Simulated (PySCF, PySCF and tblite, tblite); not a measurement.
# C3HF2NS: telling isomers apart by computed NMR, part 3 of 4

PySCF and tblite. Atoms count from 0. Earlier steps stand in the parts before.

## (20) GFN2-xTB relaxation, isomer E, conformer 1

The job: settings as JSON, then the geometry in Å.

```
{"job": {"xc": "GFN2-xTB", "basis": "xTB", "kind": "relax"}, "charge": 0, "multiplicity": 1}
N      1.789100    -0.015200    -1.978600
C      1.070600     0.251100    -1.101400
C      0.205000     0.522900     0.009200
F      0.718400     1.369000     0.984200
S     -1.512900     0.716700    -0.267800
C     -0.695300    -0.578100     0.482600
F     -0.869200    -0.721300     1.847000
H     -0.696600    -1.535600     0.000200
```

The program printed:

```text
step      E/eV     max force
  0    -611.33839    2.916
  1    -611.30207    8.953
  2    -611.51174    1.405
  3    -611.54140    0.615
  4    -611.54777    0.236
  5    -611.55397    0.385
  6    -611.55604    0.201
  7    -611.55721    0.080
  8    -611.55771    0.102
  9    -611.55804    0.072
 10    -611.55832    0.053
 11    -611.55862    0.052
 12    -611.55895    0.085
 13    -611.55930    0.085
 14    -611.55967    0.068
 15    -611.56005    0.071
 16    -611.56038    0.082
 17    -611.56061    0.062
 18    -611.56074    0.031
 19    -611.56074    0.031
 20    -611.56078    0.048
 21    -611.56088    0.033
 22    -611.56090    0.026
 23    -611.56096    0.014
 24    -611.56097    0.013
 25    -611.56099    0.008
 26    -611.56100    0.006
 27    -611.56100    0.005
 28    -611.56101    0.006
 29    -611.56101    0.006
 30    -611.56101    0.006
 31    -611.56102    0.007
 32    -611.56102    0.009
 33    -611.56103    0.009
 34    -611.56104    0.007
 35    -611.56104    0.005
 36    -611.56104    0.002
```

Relaxing gained 0.223 eV and moved the atoms by 0.06 Å on average (rms).

## (21) Shieldings, isomer E, conformer 1: WP04/pcSseg-1 in acetonitrile

The job: settings as JSON, then the geometry in Å.

```
{"job": {"xc": "WP04", "basis": "pcSseg-1", "solvent": "acetonitrile", "kind": "nmr", "pop": false}, "charge": 0, "multiplicity": 1}
N      1.740817     0.036669    -1.987938
C      1.081232     0.253300    -1.080856
C      0.223796     0.502246     0.038182
F      0.755433     1.319311     0.971722
S     -1.541931     0.745866    -0.352666
C     -0.693345    -0.584760     0.514220
F     -0.884693    -0.701508     1.835892
H     -0.672253    -1.561710     0.036879
```

The program printed:

```text
coarse grid: 8736 points
cycle   1  E = -778.1418488348  dE =  1.228e+00  |g| = 1.134e+00  |ddm| = 2.909e+00
cycle   2  E = -777.4030461587  dE =  7.388e-01  |g| = 2.280e+00  |ddm| = 2.218e+00
cycle   3  E = -778.3195783903  dE = -9.165e-01  |g| = 3.462e-01  |ddm| = 1.709e+00
cycle   4  E = -778.3408829352  dE = -2.130e-02  |g| = 1.588e-01  |ddm| = 2.928e-01
cycle   5  E = -778.3456337091  dE = -4.751e-03  |g| = 3.311e-02  |ddm| = 1.153e-01
cycle   6  E = -778.3458568694  dE = -2.232e-04  |g| = 5.900e-03  |ddm| = 3.018e-02
cycle   7  E = -778.3458634805  dE = -6.611e-06  |g| = 2.560e-03  |ddm| = 8.424e-03
final grid: 84944 points
cycle   8  E = -778.4222326103  dE = -3.085e-05  |g| = 9.593e-03  |ddm| = 2.651e-02
cycle   9  E = -778.4221865443  dE =  4.607e-05  |g| = 1.739e-02  |ddm| = 2.174e-02
cycle  10  E = -778.4222526497  dE = -6.611e-05  |g| = 1.480e-03  |ddm| = 1.415e-02
cycle  11  E = -778.4222530221  dE = -3.724e-07  |g| = 6.744e-04  |ddm| = 1.318e-03
cycle  12  E = -778.4222531166  dE = -9.455e-08  |g| = 9.571e-05  |ddm| = 4.016e-04
cycle  13  E = -778.4222531187  dE = -2.055e-09  |g| = 2.785e-05  |ddm| = 9.953e-05
cycle  14  E = -778.4222531188  dE = -1.314e-10  |g| = 8.523e-06  |ddm| = 2.347e-05
converged SCF energy = -778.4222531188

GIAO shielding tensors (ppm)
atom      isotropic    diamagn.    paramagn.     s11        s22        s33       span
  0 N      -39.171     339.526    -378.697   -195.760   -177.780    256.027    451.787
  1 C       59.520     262.078    -202.558    -62.755    -52.597    293.912    356.667
  2 C       90.887     244.927    -154.040     24.698     84.380    163.584    138.886
  3 F      357.575     474.095    -116.520    280.570    367.517    424.637    144.067
  4 S      407.810    1056.777    -648.967    -67.875    379.937    911.368    979.243
  5 C       79.318     246.968    -167.650     19.988     72.220    145.748    125.760
  6 F      360.202     472.345    -112.143    309.052    354.385    417.170    108.118
  7 H       25.463      27.989      -2.526     20.285     25.294     30.811     10.526
```

Wall time 8.6 s (1 thread of Arm Neoverse V1, shared host).

Key values: HOMO -9.31 eV, LUMO -3.72 eV; dipole 2.77 D.

## (22) Single-point energy, isomer E, conformer 1: PBE0/def2-SVP in acetonitrile

Changed since step 21:

```diff
@@ -1,2 +1,2 @@
-{"job": {"xc": "WP04", "basis": "pcSseg-1", "solvent": "acetonitrile", "kind": "nmr", "pop": false}, "charge": 0, "multiplicity": 1}
+{"job": {"xc": "PBE0", "basis": "def2-SVP", "solvent": "acetonitrile", "kind": "sp"}, "charge": 0, "multiplicity": 1}
 N      1.740817     0.036669    -1.987938
```

The program printed:

```text
coarse grid: 8736 points
cycle   1  E = -766.3406433085  dE =  1.236e+00  |g| = 8.022e-01  |ddm| = 3.603e+00
cycle   2  E = -766.0095396947  dE =  3.311e-01  |g| = 1.513e+00  |ddm| = 2.376e+00
cycle   3  E = -766.4643806495  dE = -4.548e-01  |g| = 1.641e-01  |ddm| = 1.604e+00
cycle   4  E = -766.4687771005  dE = -4.396e-03  |g| = 7.882e-02  |ddm| = 1.707e-01
cycle   5  E = -766.4700572542  dE = -1.280e-03  |g| = 7.774e-03  |ddm| = 6.279e-02
cycle   6  E = -766.4700714906  dE = -1.424e-05  |g| = 1.566e-03  |ddm| = 1.276e-02
cycle   7  E = -766.4700721295  dE = -6.389e-07  |g| = 4.481e-04  |ddm| = 2.945e-03
final grid: 84944 points
cycle   8  E = -766.5538571700  dE = -1.592e-05  |g| = 7.812e-03  |ddm| = 2.277e-02
cycle   9  E = -766.5538416318  dE =  1.554e-05  |g| = 1.131e-02  |ddm| = 2.480e-02
cycle  10  E = -766.5538722300  dE = -3.060e-05  |g| = 7.862e-04  |ddm| = 1.478e-02
cycle  11  E = -766.5538723522  dE = -1.222e-07  |g| = 3.684e-04  |ddm| = 1.244e-03
cycle  12  E = -766.5538723784  dE = -2.620e-08  |g| = 1.204e-04  |ddm| = 3.196e-04
cycle  13  E = -766.5538723816  dE = -3.160e-09  |g| = 2.449e-05  |ddm| = 1.217e-04
cycle  14  E = -766.5538723817  dE = -1.226e-10  |g| = 8.997e-06  |ddm| = 4.110e-05
converged SCF energy = -766.5538723817
```

Wall time 3.4 s (1 thread of Arm Neoverse V1, shared host).

In short: HOMO -8.08 eV, LUMO -1.20 eV; dipole 2.57 D.

## (23) The ensemble, isomer E: properties at WP04/pcSseg-1 in acetonitrile

The job: settings as JSON, then the geometry in Å.

```
{"job": {"study": "conf", "smiles": "N#C[C@@]1(F)S[C@@H]1F", "search": {"seed": 2680, "n_embed": 60, "ff_keep": 14, "window": 2.5, "nmax": 6, "temps": [250, 298.15, 350], "t_ref": 298.15, "order": 0.002}, "level": {"nmr": {"xc": "WP04", "basis": "pcSseg-1", "solvent": "acetonitrile"}, "sp": {"xc": "PBE0", "basis": "def2-SVP", "solvent": "acetonitrile"}}, "kind": "conf"}, "charge": 0, "multiplicity": 1}
N      1.740817     0.036669    -1.987938
C      1.081232     0.253300    -1.080856
C      0.223796     0.502246     0.038182
F      0.755433     1.319311     0.971722
S     -1.541931     0.745866    -0.352666
C     -0.693345    -0.584760     0.514220
F     -0.884693    -0.701508     1.835892
H     -0.672253    -1.561710     0.036879
```

The program printed:

```text
conformer  sym    E(xTB)   E(DFT)   G(298.15 K)  weight  dipole/D
    1     C1      0.000    0.000    0.000   1.0000    2.566

mean shielding (ppm) by class
class atoms           250 K   298.15 K      350 K
  0 N  0            -39.171    -39.171    -39.171
  1 C  1              59.52      59.52      59.52
  2 C  2             90.887     90.887     90.887
  3 F  3            357.575    357.575    357.575
  4 S  4             407.81     407.81     407.81
  5 C  5             79.318     79.318     79.318
  6 F  6            360.202    360.202    360.202
  7 H  7             25.463     25.463     25.463
```

The search (ETKDG and KDG, MMFF94s, GFN2-xTB) embedded 60 structures, kept 1 distinct ones after the force field and 1 after xTB; 1 was carried on (window 2.5 kcal/mol at the search's own energies). Energies: PBE0/def2-SVP in acetonitrile with D3(BJ).

Conformer by conformer (298 K):

```
no.  group  mirror pair  ΔE xTB  ΔE DFT    ΔG  weight (%)  μ (D)     A, B, C (GHz)
  1     C1           no    0.00    0.00  0.00       100.0   2.57  3.33, 1.78, 1.57
```

Energies in kcal/mol. ΔG holds xTB vibrations and rotation, symmetry numbers and mirror pairs.

Shifts against references run at the same level (¹³C TMS 175.9, ¹H TMS 31.98 ppm of shielding), by class of atoms, at 298 K:

```
atoms                                                 environment    average
   C1                                              nitrile carbon      116.4
   C5                three-membered-ring carbon bearing a halogen       96.6
   C2                three-membered-ring carbon bearing a halogen       85.0
   H7  hydrogen on a three-membered-ring carbon bearing a halogen       6.51
   N0                                            nitrile nitrogen  -39.2 (σ)
   F3                                   fluorine on an sp3 carbon  357.6 (σ)
   F6                                   fluorine on an sp3 carbon  360.2 (σ)
   S4                                              sulfide sulfur    408 (σ)
```

## (24) Shieldings, isomer B, conformer 1: PBE/cc-pVDZ

The job: settings as JSON, then the geometry in Å.

```
{"job": {"xc": "PBE", "basis": "cc-pVDZ", "kind": "nmr", "pop": false}, "charge": 0, "multiplicity": 1}
F     -2.257533    -0.642557    -0.248341
C     -1.093685    -0.027792    -0.308057
C      0.131535    -0.726917    -0.194578
C      1.124641     0.192322    -0.297079
F      2.415476    -0.038755    -0.243588
S      0.515165     1.787687    -0.516928
N     -1.066663     1.254366    -0.475455
H      0.240121    -1.788941    -0.053641
```

The program printed:

```text
coarse grid: 8736 points
cycle   1  E = -766.8793206644  dE =  1.360e+00  |g| = 6.884e-01  |ddm| = 6.061e+00
cycle   2  E = -766.5601481218  dE =  3.192e-01  |g| = 1.385e+00  |ddm| = 2.737e+00
cycle   3  E = -766.9394363828  dE = -3.793e-01  |g| = 3.439e-01  |ddm| = 2.069e+00
cycle   4  E = -766.9677790741  dE = -2.834e-02  |g| = 9.553e-02  |ddm| = 5.769e-01
cycle   5  E = -766.9696441715  dE = -1.865e-03  |g| = 3.890e-02  |ddm| = 1.964e-01
cycle   6  E = -766.9699717967  dE = -3.276e-04  |g| = 1.706e-02  |ddm| = 8.013e-02
cycle   7  E = -766.9700415938  dE = -6.980e-05  |g| = 4.345e-03  |ddm| = 2.951e-02
cycle   8  E = -766.9700457881  dE = -4.194e-06  |g| = 1.664e-03  |ddm| = 8.194e-03
final grid: 84944 points
cycle   9  E = -766.9854692719  dE =  7.565e-06  |g| = 1.661e-02  |ddm| = 7.336e-02
cycle  10  E = -766.9852088840  dE =  2.604e-04  |g| = 3.631e-02  |ddm| = 8.237e-02
cycle  11  E = -766.9855329847  dE = -3.241e-04  |g| = 2.812e-03  |ddm| = 5.775e-02
cycle  12  E = -766.9855351255  dE = -2.141e-06  |g| = 7.810e-04  |ddm| = 5.132e-03
cycle  13  E = -766.9855352702  dE = -1.447e-07  |g| = 1.206e-04  |ddm| = 1.257e-03
cycle  14  E = -766.9855352730  dE = -2.845e-09  |g| = 5.413e-05  |ddm| = 2.464e-04
cycle  15  E = -766.9855352737  dE = -6.203e-10  |g| = 1.414e-05  |ddm| = 9.013e-05
converged SCF energy = -766.9855352737

GIAO shielding tensors (ppm)
atom      isotropic    diamagn.    paramagn.     s11        s22        s33       span
  0 F      246.884     469.421    -222.537    110.414    294.098    336.139    225.725
  1 C       38.798     252.979    -214.181    -31.956     73.888     74.461    106.417
  2 C      105.272     257.918    -152.646     51.532     99.543    164.739    113.207
  3 C       12.393     255.115    -242.722    -51.969     22.009     67.138    119.107
  4 F      270.012     468.513    -198.501    160.903    225.371    423.761    262.858
  5 S      270.983    1058.760    -787.776    161.820    307.810    343.320    181.500
  6 N       32.444     329.836    -297.391   -150.049     60.371    187.011    337.059
  7 H       25.773      32.154      -6.381     22.993     25.719     28.607      5.614
```

It took 11 s on 1 thread of Arm Neoverse V1, shared host.

In short: HOMO -6.39 eV, LUMO -1.62 eV; dipole 1.89 D.

## (25) The ensemble, isomer B: properties at PBE/cc-pVDZ

The job: settings as JSON, then the geometry in Å.

```
{"job": {"study": "conf", "smiles": "Fc1cc(F)sn1", "search": {"seed": 2680, "n_embed": 60, "ff_keep": 14, "window": 2.5, "nmax": 6, "temps": [250, 298.15, 350], "t_ref": 298.15, "order": 0.002}, "level": {"nmr": {"xc": "PBE", "basis": "cc-pVDZ"}, "alter": {"geometry": "GFN1-xTB"}, "change": "PBE/cc-pVDZ; GFN1-xTB geometries"}, "kind": "conf"}, "charge": 0, "multiplicity": 1}
F     -2.257533    -0.642557    -0.248341
C     -1.093685    -0.027792    -0.308057
C      0.131535    -0.726917    -0.194578
C      1.124641     0.192322    -0.297079
F      2.415476    -0.038755    -0.243588
S      0.515165     1.787687    -0.516928
N     -1.066663     1.254366    -0.475455
H      0.240121    -1.788941    -0.053641
```

The program printed:

```text
conformer  sym    E(xTB)   E(DFT)   G(298.15 K)  weight  dipole/D
    1     Cs      0.000    0.000    0.000   1.0000    1.892

mean shielding (ppm) by class
class atoms           250 K   298.15 K      350 K
  0 F  0            246.884    246.884    246.884
  1 C  1             38.798     38.798     38.798
  2 C  2            105.272    105.272    105.272
  3 C  3             12.393     12.393     12.393
  4 F  4            270.012    270.012    270.012
  5 S  5            270.983    270.983    270.983
  6 N  6             32.444     32.444     32.444
  7 H  7             25.773     25.773     25.773
```

Against the first level, at 298 K (shieldings, ppm; largest changes first):

```
atoms  WP04/pcSseg-1 in acetonitrile  PBE/cc-pVDZ  change
   S5                            147          271    +124
   C3                          -29.4         12.4   +41.8
   C1                            2.2         38.8   +36.6
   N6                           -1.6         32.4   +34.0
   C2                           72.3        105.3   +33.0
   F0                          253.9        246.9    -7.0
   F4                          272.5        270.0    -2.4
   H7                          25.26        25.77   +0.52
```

Weights: from PBE0/def2-SVP in acetonitrile energies 1: 100 %; from PBE/cc-pVDZ energies 1: 100 % (with a dispersion term where the level has one and the same thermal terms, so they don't follow from the SCF energies alone).

## (26) Shieldings, isomer C, conformer 1: B97-2/cc-pVDZ

The job: settings as JSON, then the geometry in Å.

```
{"job": {"xc": "B97-2", "basis": "cc-pVDZ", "kind": "nmr", "pop": false}, "charge": 0, "multiplicity": 1}
N      2.291072    -1.277442     0.354610
C      1.459645    -0.500141     0.174061
C      0.467028     0.486529    -0.051028
S      0.826056     2.054460    -0.281759
C     -0.970563    -0.009982    -0.064936
F     -1.111956    -0.939731    -1.029514
F     -1.251331    -0.596576     1.114827
H     -1.700893     0.792296    -0.240825
```

The program printed:

```text
coarse grid: 8736 points
cycle   1  E = -767.2691063985  dE =  1.172e+00  |g| = 8.623e-01  |ddm| = 5.628e+00
cycle   2  E = -766.7795039155  dE =  4.896e-01  |g| = 1.760e+00  |ddm| = 3.084e+00
cycle   3  E = -767.3965253430  dE = -6.170e-01  |g| = 2.892e-01  |ddm| = 2.251e+00
cycle   4  E = -767.4132878485  dE = -1.676e-02  |g| = 8.334e-02  |ddm| = 4.268e-01
cycle   5  E = -767.4145891596  dE = -1.301e-03  |g| = 2.632e-02  |ddm| = 1.155e-01
cycle   6  E = -767.4147588527  dE = -1.697e-04  |g| = 8.781e-03  |ddm| = 5.245e-02
cycle   7  E = -767.4147812045  dE = -2.235e-05  |g| = 1.879e-03  |ddm| = 1.906e-02
cycle   8  E = -767.4147822947  dE = -1.090e-06  |g| = 3.193e-04  |ddm| = 3.961e-03
final grid: 84944 points
cycle   9  E = -767.4219435894  dE = -2.313e-05  |g| = 6.372e-03  |ddm| = 4.238e-02
cycle  10  E = -767.4219343809  dE =  9.208e-06  |g| = 9.138e-03  |ddm| = 1.978e-02
cycle  11  E = -767.4219495114  dE = -1.513e-05  |g| = 1.947e-03  |ddm| = 1.345e-02
cycle  12  E = -767.4219504721  dE = -9.607e-07  |g| = 3.726e-04  |ddm| = 2.934e-03
cycle  13  E = -767.4219504969  dE = -2.480e-08  |g| = 1.425e-04  |ddm| = 6.246e-04
cycle  14  E = -767.4219505009  dE = -3.974e-09  |g| = 8.122e-05  |ddm| = 3.182e-04
cycle  15  E = -767.4219505025  dE = -1.674e-09  |g| = 9.194e-06  |ddm| = 1.285e-04
cycle  16  E = -767.4219505026  dE = -1.910e-11  |g| = 1.438e-06  |ddm| = 1.674e-05
converged SCF energy = -767.4219505026

GIAO shielding tensors (ppm)
atom      isotropic    diamagn.    paramagn.     s11        s22        s33       span
  0 N      -34.570     339.500    -374.070   -164.206   -145.454    205.951    370.157
  1 C       87.729     262.300    -174.571    -16.468     -6.550    286.205    302.673
  2 C      -23.518     255.834    -279.352   -191.248    -19.713    140.408    331.656
  3 S     -758.947    1056.553   -1815.500  -2573.520   -455.159    751.838   3325.358
  4 C       83.720     240.702    -156.982     68.438     76.437    106.285     37.847
  5 F      314.739     470.834    -156.095    243.418    324.908    375.890    132.472
  6 F      314.838     470.862    -156.025    243.587    325.019    375.907    132.320
  7 H       25.877      28.431      -2.554     23.838     24.196     29.597      5.759
```

Run time: 7 s. Hardware: 1 thread of Arm Neoverse V1, shared host.

Key values: HOMO -7.69 eV, LUMO -4.21 eV; dipole 2.93 D.

## (27) Single-point energy, isomer C, conformer 1: BHandHLYP/cc-pVDZ

Changed since step 26:

```diff
@@ -1,2 +1,2 @@
-{"job": {"xc": "B97-2", "basis": "cc-pVDZ", "kind": "nmr", "pop": false}, "charge": 0, "multiplicity": 1}
+{"job": {"xc": "BHandHLYP", "basis": "cc-pVDZ", "kind": "sp"}, "charge": 0, "multiplicity": 1}
 N      2.291072    -1.277442     0.354610
```

The program printed:

```text
coarse grid: 8736 points
cycle   1  E = -767.1382563653  dE =  1.318e+00  |g| = 9.273e-01  |ddm| = 5.369e+00
cycle   2  E = -766.8882443100  dE =  2.500e-01  |g| = 1.449e+00  |ddm| = 2.900e+00
cycle   3  E = -767.3198886261  dE = -4.316e-01  |g| = 1.777e-01  |ddm| = 1.905e+00
cycle   4  E = -767.3254282329  dE = -5.540e-03  |g| = 8.237e-02  |ddm| = 3.039e-01
cycle   5  E = -767.3268069714  dE = -1.379e-03  |g| = 1.658e-02  |ddm| = 1.210e-01
cycle   6  E = -767.3268698279  dE = -6.286e-05  |g| = 5.617e-03  |ddm| = 3.634e-02
cycle   7  E = -767.3268789839  dE = -9.156e-06  |g| = 1.804e-03  |ddm| = 1.170e-02
final grid: 84944 points
cycle   8  E = -767.3342189586  dE = -6.725e-06  |g| = 3.187e-03  |ddm| = 1.895e-02
cycle   9  E = -767.3342162898  dE =  2.669e-06  |g| = 4.692e-03  |ddm| = 1.181e-02
cycle  10  E = -767.3342217632  dE = -5.473e-06  |g| = 4.773e-04  |ddm| = 7.182e-03
cycle  11  E = -767.3342217986  dE = -3.547e-08  |g| = 3.226e-04  |ddm| = 9.348e-04
cycle  12  E = -767.3342218210  dE = -2.236e-08  |g| = 9.751e-05  |ddm| = 4.865e-04
cycle  13  E = -767.3342218236  dE = -2.624e-09  |g| = 2.662e-05  |ddm| = 1.933e-04
cycle  14  E = -767.3342218239  dE = -2.779e-10  |g| = 1.203e-05  |ddm| = 6.675e-05
converged SCF energy = -767.3342218239
```

Run time: 3.5 s. Hardware: 1 thread of Arm Neoverse V1, shared host.

In short: HOMO -9.16 eV, LUMO -3.16 eV; dipole 3.17 D.

## (28) Shieldings, isomer C, conformer 2: B97-2/cc-pVDZ

The job: settings as JSON, then the geometry in Å.

```
{"job": {"xc": "B97-2", "basis": "cc-pVDZ", "kind": "nmr", "pop": false}, "charge": 0, "multiplicity": 1}
N      2.645660     0.001997    -0.383979
C      1.534722     0.267998    -0.232520
C      0.175006     0.637895    -0.067166
S     -0.302883     2.189843    -0.077735
C     -0.794989    -0.523789     0.085854
F     -0.283994    -1.438889     0.932494
F     -1.961739    -0.094865     0.589435
H     -1.002726    -1.030777    -0.870948
```

The program printed:

```text
coarse grid: 8736 points
cycle   1  E = -767.2604972576  dE =  1.191e+00  |g| = 8.728e-01  |ddm| = 5.610e+00
cycle   2  E = -766.7218784371  dE =  5.386e-01  |g| = 1.830e+00  |ddm| = 3.206e+00
cycle   3  E = -767.3954598468  dE = -6.736e-01  |g| = 2.735e-01  |ddm| = 2.334e+00
cycle   4  E = -767.4101558722  dE = -1.470e-02  |g| = 9.214e-02  |ddm| = 4.310e-01
cycle   5  E = -767.4117592233  dE = -1.603e-03  |g| = 2.981e-02  |ddm| = 1.255e-01
cycle   6  E = -767.4119983977  dE = -2.392e-04  |g| = 7.758e-03  |ddm| = 5.689e-02
cycle   7  E = -767.4120154263  dE = -1.703e-05  |g| = 1.369e-03  |ddm| = 1.656e-02
cycle   8  E = -767.4120159325  dE = -5.062e-07  |g| = 4.227e-04  |ddm| = 2.928e-03
final grid: 84944 points
cycle   9  E = -767.4202764945  dE = -2.235e-05  |g| = 6.534e-03  |ddm| = 4.185e-02
cycle  10  E = -767.4202698004  dE =  6.694e-06  |g| = 8.806e-03  |ddm| = 1.986e-02
cycle  11  E = -767.4202828204  dE = -1.302e-05  |g| = 1.689e-03  |ddm| = 1.232e-02
cycle  12  E = -767.4202834899  dE = -6.695e-07  |g| = 3.686e-04  |ddm| = 2.411e-03
cycle  13  E = -767.4202835169  dE = -2.696e-08  |g| = 9.915e-05  |ddm| = 5.720e-04
cycle  14  E = -767.4202835182  dE = -1.355e-09  |g| = 6.820e-05  |ddm| = 2.467e-04
cycle  15  E = -767.4202835195  dE = -1.272e-09  |g| = 1.160e-05  |ddm| = 1.212e-04
cycle  16  E = -767.4202835196  dE = -4.707e-11  |g| = 1.418e-06  |ddm| = 2.073e-05
converged SCF energy = -767.4202835196

GIAO shielding tensors (ppm)
atom      isotropic    diamagn.    paramagn.     s11        s22        s33       span
  0 N      -28.072     339.669    -367.741   -157.835   -136.599    210.219    368.054
  1 C       87.995     263.190    -175.195    -17.431     -5.519    286.934    304.365
  2 C      -21.539     255.676    -277.214   -185.532    -12.012    132.928    318.460
  3 S     -824.111    1056.434   -1880.544  -2813.498   -462.990    804.157   3617.655
  4 C       85.872     241.895    -156.023     65.723     88.567    103.327     37.604
  5 F      314.529     470.421    -155.892    216.504    346.277    380.805    164.302
  6 F      319.351     467.852    -148.502    229.813    339.096    389.143    159.330
  7 H       25.623      28.480      -2.857     21.897     26.182     28.791      6.894
```

Run time: 6.9 s. Hardware: 1 thread of Arm Neoverse V1, shared host.

In short: HOMO -7.55 eV, LUMO -4.15 eV; dipole 2.07 D.

(Continued in part 4 of 4.)
